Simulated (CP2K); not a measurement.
# C2H7SSb (SMILES C[CH2][SbH][SH]) at IPEA1-xTB

What is the vertical electron affinity of C2H7SSb at IPEA1-xTB? 

The calculation is run with CP2K 2026.2.

## Step 1: The molecule

C2H7SSb has 11 atoms, charge 0, and is taken as a singlet. As SMILES, `C[CH2][SbH][SH]`. The shape comes from GFN2-xTB, which is rough for such elements, and wasn't checked as a minimum. This is one conformer, not always the lowest.

Bond lengths: C1–C2 1.515 Å, C2–Sb3 2.182 Å, Sb3–S4 2.426 Å, C1–H5 1.089 Å, C1–H6 1.089 Å, C1–H7 1.089 Å, C2–H8 1.089 Å, C2–H9 1.089 Å, Sb3–H10 1.718 Å, S4–H11 1.323 Å. Some angles: C1–C2–Sb3 112.0°, C2–Sb3–S4 92.4°, C1–C2–H8 111.0°, C1–C2–H9 110.7°, Sb3–C2–H8 107.1°, Sb3–C2–H9 107.8°, C2–C1–H5 111.0°, C2–C1–H6 110.4°, C2–C1–H7 110.7°, C2–Sb3–H10 90.9°.

## Step 2: Energy and gradient at IPEA1-xTB

calc.inp reads:

```
&FORCE_EVAL
 METHOD Quickstep
 &DFT
  # Quickstep
  &QS
   METHOD XTB
   EPS_DEFAULT 1.0E-10
   &XTB
    GFN_TYPE TBLITE
    &TBLITE
     METHOD IPEA1
    &END TBLITE
    CHECK_ATOMIC_CHARGES F
   &END XTB
  &END QS
  &POISSON
   PERIODIC NONE
   POISSON_SOLVER ANALYTIC
  &END POISSON
  &SCF
   SCF_GUESS ATOMIC
   EPS_SCF 1.0E-06
   MAX_SCF 150
   ADDED_MOS 4
   &DIAGONALIZATION
    ALGORITHM STANDARD
   &END DIAGONALIZATION
   &MIXING
    METHOD DIRECT_P_MIXING
    ALPHA 0.4
   &END MIXING
   &SMEAR ON
    METHOD FERMI_DIRAC
    ELECTRONIC_TEMPERATURE [K] 300
   &END SMEAR
  &END SCF
  # extra output
  &PRINT
   &MOMENTS
    PERIODIC F
    REFERENCE COM
    MAX_MOMENT 1
   &END MOMENTS
   &MO ON
    ENERGIES T
    OCCUPATION_NUMBERS T
    NDIGITS 6
    &EACH
     QS_SCF 0
    &END EACH
    ADD_LAST NUMERIC
   &END MO
   &HIRSHFELD OFF
   &END HIRSHFELD
  &END PRINT
 &END DFT
 # atoms, cell and kinds
 &SUBSYS
  # vacuum box
  &CELL
   ABC 16.1 17.5 14.3
   PERIODIC NONE
  &END CELL
  &COORD
   C      9.190360    10.628210     7.288005
   C      7.991660     9.742800     7.017895
   Sb     8.005810     7.947200     8.258225
   S      6.615000     6.729260     6.687165
   H      9.196650    10.973380     8.320545
   H      9.169860    11.502290     6.638655
   H     10.117450    10.088750     7.102365
   H      7.975680     9.414540     5.979455
   H      7.064200    10.277900     7.217955
   H      9.443850     7.400100     7.494725
   H      5.982550     5.997710     7.590405
  &END COORD
 &END SUBSYS
 &PRINT
  &FORCES ON
  &END FORCES
 &END PRINT
&END FORCE_EVAL

&GLOBAL
 PROJECT calc
 RUN_TYPE ENERGY_FORCE
 PRINT_LEVEL MEDIUM
&END GLOBAL
```

Started as:

```sh
$ OMP_NUM_THREADS=1 cp2k.psmp -i calc.inp > calc.out 2>&1
```

What it wrote:

```text
CP2K| version string:                                       CP2K version 2026.2
[...]
 GLOBAL| Method name                                                        CP2K
[...]
 GLOBAL| Run type                                                   ENERGY_FORCE
[...]
                             - Atoms:                                         11
[...]
                             - Spherical basis functions:                     42
[...]
 Number of electrons:                                                         26
[...]
  *** SCF run converged in    14 steps ***
[...]
  Fermi energy:                                                -0.26094746889742
[...]
 TB_DIPOLE| Moment [Debye]         -0.05396255      -0.44261050       1.97029671
 TB_DIPOLE| Derivative [a.u.]       0.00000000       0.00000000       0.00000000
[...]
 ENERGY| Total FORCE_EVAL ( QS ) energy [hartree]            -15.056281263520251
 FORCES| Atomic forces [hartree/bohr]
 FORCES|   Atom     x               y               z               |f|
 FORCES|      1 -3.88220667E-03 -3.76738981E-03 -1.17467217E-04   5.41096601E-03
 FORCES|      2 -9.39124651E-06  3.79971541E-03  2.50453957E-04   3.80797224E-03
 FORCES|      3  1.64661556E-02 -1.12687199E-02 -1.38716935E-02   2.43010742E-02
 FORCES|      4 -5.82250291E-03 -6.45527549E-03  1.74021492E-02   1.94526841E-02
 FORCES|      5 -7.87360053E-05 -1.18548586E-03 -4.63989779E-04   1.27548524E-03
 FORCES|      6 -2.87309996E-05  8.39564721E-04 -8.51534815E-04   1.19616300E-03
 FORCES|      7 -2.17351500E-04 -1.30897258E-04  5.14350565E-04   5.73526172E-04
 FORCES|      8 -3.20666718E-04  3.06277991E-03  8.94295648E-04   3.20674487E-03
 FORCES|      9  2.88647888E-03 -4.38454838E-04 -2.21175210E-03   3.66276539E-03
 FORCES|     10 -1.64094926E-02  6.93824093E-03  1.10203105E-02   2.09489350E-02
 FORCES|     11  7.41644418E-03  8.60592219E-03 -1.25651223E-02   1.69395348E-02
 FORCES| Sum    -1.41379963E-16 -4.16333634E-17  2.44596010E-16
 FORCES| Total atomic force                                       2.85567574E-16
[...]
```

It took 0.44 s on 1 thread of Arm Neoverse N1, shared host; peak memory 0.14 GiB.

## Step 3: The doublet anion, same level

molecule.inp reads:

```
&GLOBAL
 PROJECT_NAME molecule
 RUN_TYPE ENERGY_FORCE
 PRINT_LEVEL MEDIUM
&END GLOBAL

&FORCE_EVAL
 METHOD QS
 &DFT
  CHARGE -1
  MULTIPLICITY 2
  SPIN_POLARIZED T
  &QS
   METHOD XTB
   EPS_DEFAULT 1.0E-10
   &XTB
    GFN_TYPE TBLITE
    &TBLITE
     METHOD IPEA1
    &END TBLITE
    CHECK_ATOMIC_CHARGES F
   &END XTB
  &END QS
  &POISSON
   PERIODIC NONE
   POISSON_SOLVER ANALYTIC
  &END POISSON
  ! self-consistent field
  &SCF
   SCF_GUESS ATOMIC
   EPS_SCF 1.0E-06
   MAX_SCF 150
   ADDED_MOS 2
   &DIAGONALIZATION
    ALGORITHM STANDARD
   &END DIAGONALIZATION
   &MIXING
    METHOD DIRECT_P_MIXING
    ALPHA 0.4
   &END MIXING
   &SMEAR ON
    METHOD FERMI_DIRAC
    ELECTRONIC_TEMPERATURE [K] 300
   &END SMEAR
  &END SCF
  ! extra output
  &PRINT
   &MOMENTS
    PERIODIC F
    REFERENCE COM
    MAX_MOMENT 1
   &END MOMENTS
   &MO ON
    ENERGIES T
    OCCUPATION_NUMBERS T
    NDIGITS 6
    &EACH
     QS_SCF 0
    &END EACH
    ADD_LAST NUMERIC
   &END MO
   &HIRSHFELD OFF
   &END HIRSHFELD
  &END PRINT
 &END DFT
 ! structure
 &SUBSYS
  &CELL
   ABC [angstrom] 16.1 17.5 14.3
   PERIODIC NONE
  &END CELL
  &COORD
   C      9.190360    10.628210     7.288005
   C      7.991660     9.742800     7.017895
   Sb     8.005810     7.947200     8.258225
   S      6.615000     6.729260     6.687165
   H      9.196650    10.973380     8.320545
   H      9.169860    11.502290     6.638655
   H     10.117450    10.088750     7.102365
   H      7.975680     9.414540     5.979455
   H      7.064200    10.277900     7.217955
   H      9.443850     7.400100     7.494725
   H      5.982550     5.997710     7.590405
  &END COORD
 &END SUBSYS
 &PRINT
  &FORCES ON
  &END FORCES
 &END PRINT
&END FORCE_EVAL
```

Started as:

```sh
$ OMP_NUM_THREADS=1 cp2k.psmp -i molecule.inp > molecule.out 2>&1
```

What it wrote:

```text
CP2K| version string:                                       CP2K version 2026.2
[...]
 GLOBAL| Method name                                                        CP2K
[...]
 GLOBAL| Run type                                                   ENERGY_FORCE
[...]
                             - Atoms:                                         11
[...]
                             - Spherical basis functions:                     42
[...]
 Number of electrons:                                                         14
[...]
  *** SCF run converged in    19 steps ***
[...]
  Fermi energy:                                                -0.06763332165375
[...]
 TB_DIPOLE| Moment [Debye]         -1.42229545      -4.09636994       4.46159502
 TB_DIPOLE| Derivative [a.u.]       0.00000000       0.00000000       0.00000000
[...]
 ENERGY| Total FORCE_EVAL ( QS ) energy [hartree]            -15.204158202561855
 FORCES| Atomic forces [hartree/bohr]
 FORCES|   Atom     x               y               z               |f|
 FORCES|      1 -5.71503918E-03 -3.80246238E-03 -1.23213334E-03   6.97413403E-03
 FORCES|      2 -2.55893113E-03  4.74559624E-04 -5.01062741E-03   5.64621310E-03
 FORCES|      3  3.96308084E-02  6.32120058E-03  3.44934075E-02   5.29183684E-02
 FORCES|      4 -3.50335240E-02 -2.62652887E-02 -2.47092067E-02   5.02768147E-02
 FORCES|      5  7.90210509E-04  3.10254960E-04  3.22598845E-04   9.08163424E-04
 FORCES|      6  1.39206849E-03  2.96385793E-03 -8.29871558E-04   3.37801647E-03
 FORCES|      7  1.52506726E-03  6.48160338E-04  6.06803324E-04   1.76469608E-03
 FORCES|      8 -3.27051081E-04  4.11465154E-03 -2.31962825E-03   4.73476450E-03
 FORCES|      9  1.90770746E-03  3.86315182E-04 -1.94899906E-03   2.75448444E-03
 FORCES|     10 -1.15721940E-02  5.07332316E-03  7.63372696E-03   1.47623869E-02
 FORCES|     11  9.96087730E-03  9.77542780E-03 -7.00607032E-03   1.56161162E-02
 FORCES| Sum     1.73472348E-17  2.08166817E-16  1.83013327E-16
 FORCES| Total atomic force                                       2.77719693E-16
[...]
```

Wall time 0.5 s (1 thread of Arm Neoverse N1, shared host); peak memory 0.14 GiB.

## Step 4: Results

At IPEA1-xTB:

| quantity | value |
| --- | --- |
| singlet C2H7SSb: total energy | -15.05628 Eh |
| singlet C2H7SSb: dipole moment (from atomic charges alone) | 2.02 D |
| singlet C2H7SSb: HOMO energy | -11.15 eV |
| singlet C2H7SSb: LUMO energy | -6.20 eV |
| singlet C2H7SSb: HOMO–LUMO gap | 4.94 eV |
| singlet C2H7SSb: largest force on an atom | 1.250 eV/Å |
| doublet anion: total energy | -15.20416 Eh |
| doublet anion: HOMO energy (highest over α and β) | -1.91 eV |
| doublet anion: LUMO energy (lowest over α and β) | -1.77 eV |
| doublet anion: largest force on an atom | 2.721 eV/Å |
| vertical electron affinity (to the doublet anion) | 4.024 eV |

What this shows: At fixed nuclei the extra electron is bound by 4.02 eV (93 kcal/mol). The largest force (singlet C2H7SSb) is 1.25 eV/Å: the shape isn't a stationary point for this species at this level. No empirical shift is applied, and without it xTB methods put this difference several eV too high. The dipole (singlet C2H7SSb) comes from point charges on the atoms alone, without atomic dipoles, so it is partial.
